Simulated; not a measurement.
# C7H8 (2,5-norbornadiene) at revPBE/6-31G(d) (spherical functions)

What is the energy change on altering one bond length of C7H8 (2,5-norbornadiene) at revPBE/6-31G* (spherical functions)? 

Program for the calculation: unnamed code.

29 further runs of the same task are left out: 29 set aside as unsound or not needed. Runs told in other sessions of the task aren't counted.

## 1. The molecule

The species is C7H8 (15 atoms), meant as a singlet with charge 0. As SMILES, `C1=CC2C=CC1C2`. Geometry: relaxed at PBE0-D4/def2-TZVP.

Bond lengths: C1–C2 1.328 Å, C2–C3 1.531 Å, C3–C4 1.531 Å, C4–C5 1.328 Å, C1–C6 1.531 Å, C5–C6 1.531 Å, C3–C7 1.547 Å, C6–C7 1.547 Å, C1–H8 1.081 Å, C2–H9 1.081 Å, C3–H10 1.088 Å, C4–H11 1.081 Å, C5–H12 1.081 Å, C6–H13 1.088 Å, C7–H14 1.092 Å, C7–H15 1.092 Å. Some angles: C1–C2–C3 107.1°, C2–C1–C6 107.1°, C2–C3–C4 107.2°, C2–C3–C7 98.3°, C4–C3–C7 98.4°, C3–C4–C5 107.1°, C4–C5–C6 107.1°, C1–C6–C5 107.2°, C1–C6–C7 98.4°, C5–C6–C7 98.3°.

## 2. A single-point energy at revPBE/6-31G(d) (spherical functions)

in.yaml

```yaml
crystal:
  periodic: [false, false, false]
  atoms:
    - {symbol: C, position_ang: [-0.334530, -0.445450, 1.407800]}
    - {symbol: C, position_ang: [0.834020, -0.856420, 0.929080]}
    - {symbol: C, position_ang: [1.048690, -0.143500, -0.409080]}
    - {symbol: C, position_ang: [-0.033550, -0.646480, -1.368640]}
    - {symbol: C, position_ang: [-1.202040, -0.235310, -0.889930]}
    - {symbol: C, position_ang: [-0.912830, 0.546530, 0.394620]}
    - {symbol: C, position_ang: [0.410240, 1.216970, -0.043640]}
    - {symbol: H, position_ang: [-0.840080, -0.774080, 2.305460]}
    - {symbol: H, position_ang: [1.501840, -1.597730, 1.346030]}
    - {symbol: H, position_ang: [2.067030, -0.140440, -0.793280]}
    - {symbol: H, position_ang: [0.150750, -1.270810, -2.232130]}
    - {symbol: H, position_ang: [-2.191030, -0.446770, -1.272750]}
    - {symbol: H, position_ang: [-1.713400, 1.189480, 0.755660]}
    - {symbol: H, position_ang: [0.290590, 1.878730, -0.903840]}
    - {symbol: H, position_ang: [0.924310, 1.725280, 0.774620]}
basis:
  gaussian:
    orbitals: 6-31G_st_-spherical.json
accuracy: high
hamiltonian:
  xc: {name: revPBE}
output:
  orbitals: {seedname: orbitals}
```

The basis set 6-31G* is read from a file made from the Basis Set Exchange's data (not shown).

On the command line:

```sh
$ dft run in.yaml --threads 1 --pin off --max-ram 3480MiB --events-out events.jsonl --progress --plain --runs-dir runs
```

Log:

```text
Warning: RAYON_NUM_THREADS=1 ignored (pool sized by the plan → 1); use --threads N
Functional definition: revPBE
  name "revPBE"
  parameter kappa = 1.245
  parameter beta = 0.06672455060314922
  exchange = pbe_x(kappa = kappa, mu = beta*pi^2/3)
  correlation = pbe_c(beta = beta)
2967 factors; integrals over basis functions are off by at most 3.2e-9 eV
mean field evaluation 1: about -7374.8835 eV, gradient 6.2e1 eV
mean field evaluation 2: about -7361.1829 eV, gradient 9.8e1 eV
mean field evaluation 4: about -7385.0446 eV, gradient 4.1e0 eV
mean field evaluation 8: about -7385.0635 eV, gradient 4.6e-2 eV
mean field evaluation 16: about -7385.0635 eV, gradient 2.6e-5 eV
mean field -7385.06347787 eV, -271.3960770361 hartree, gradient 6.6e-8 eV, S^2 0.000000; 0 other end points of the search recorded, 0 dependent functions left out
reference -7385.06348122 eV, -271.3960771590 hartree; 25, 25 occupied and 89, 89 virtual orbitals, 2967 factors
Total energy: -7385.06348122 eV, -271.3960771590 hartree
```

Wall time 16 s (1 thread of Arm Neoverse V1, shared host); peak memory 0.41 GiB.

## 3. The distorted shape

molecule.yaml

```yaml
crystal:
  periodic: [false, false, false]
  atoms:
    - {symbol: C, position_ang: [0.065739, -0.766912, 1.227287]}
    - {symbol: C, position_ang: [1.234289, -1.177882, 0.748567]}
    - {symbol: C, position_ang: [1.448959, -0.464962, -0.589593]}
    - {symbol: C, position_ang: [0.366719, -0.967942, -1.549153]}
    - {symbol: C, position_ang: [-0.801771, -0.556772, -1.070443]}
    - {symbol: C, position_ang: [-0.512561, 0.225068, 0.214107]}
    - {symbol: C, position_ang: [0.810509, 0.895508, -0.224153]}
    - {symbol: H, position_ang: [-0.439811, -1.095542, 2.124947]}
    - {symbol: H, position_ang: [1.902109, -1.919192, 1.165517]}
    - {symbol: H, position_ang: [2.467299, -0.461902, -0.973793]}
    - {symbol: H, position_ang: [0.551019, -1.592272, -2.412643]}
    - {symbol: H, position_ang: [-1.790761, -0.768232, -1.453263]}
    - {symbol: H, position_ang: [-1.713400, 1.189480, 0.755660]}
    - {symbol: H, position_ang: [0.690859, 1.557268, -1.084353]}
    - {symbol: H, position_ang: [1.324579, 1.403818, 0.594107]}
basis:
  gaussian:
    orbitals: 6-31G_st_-spherical.json
total_charge: 0
hamiltonian:
  xc: {name: revPBE}
accuracy: high
output: {orbitals: {seedname: orbitals}}
```

The basis set 6-31G* is read from a file made from the Basis Set Exchange's data (not shown).

On the command line:

```sh
$ dft run molecule.yaml --threads 1 --pin off --max-ram 3480MiB --events-out events.jsonl --progress --plain --runs-dir runs
```

Log, cut to the lines that bear on the results:

```text
Warning: RAYON_NUM_THREADS=1 ignored (pool sized by the plan → 1); use --threads N
[... 6 set-up lines as earlier in the session ...]
2976 factors; integrals over basis functions are off by at most 3.2e-9 eV
mean field evaluation 1: about -7371.9655 eV, gradient 6.4e1 eV
mean field evaluation 2: about -7349.6500 eV, gradient 1.1e2 eV
mean field evaluation 4: about -7383.1104 eV, gradient 7.5e0 eV
mean field evaluation 8: about -7383.2244 eV, gradient 3.0e-1 eV
mean field evaluation 16: about -7383.2247 eV, gradient 6.6e-5 eV
mean field -7383.22468783 eV, -271.3285027482 hartree, gradient 2.3e-8 eV, S^2 0.000000; 0 other end points of the search recorded, 0 dependent functions left out
reference -7383.22469137 eV, -271.3285028783 hartree; 25, 25 occupied and 89, 89 virtual orbitals, 2976 factors
Total energy: -7383.22469137 eV, -271.3285028783 hartree
```

Wall time 17 s (1 thread of Arm Neoverse V1, shared host); peak memory 0.41 GiB.

## 4. What came out

Level: revPBE/6-31G* (spherical functions).

| quantity | value |
| --- | --- |
| first shape: total energy | -271.39608 Eh |
| first shape: HOMO energy | -4.97 eV |
| first shape: LUMO energy | -0.72 eV |
| first shape: HOMO–LUMO gap | 4.25 eV |
| distorted shape: total energy | -271.32850 Eh |
| distorted shape: HOMO energy | -5.14 eV |
| distorted shape: LUMO energy | -0.94 eV |
| distorted shape: HOMO–LUMO gap | 4.20 eV |
| energy change with the C6–H13 bond stretched from 1.088 to 1.633 Å | 1.839 eV |

With the C6–H13 bond stretched from 1.088 to 1.633 Å the energy rises by 1.84 eV (42 kcal/mol). The first shape isn't relaxed at this level, so the change isn't measured from a minimum.
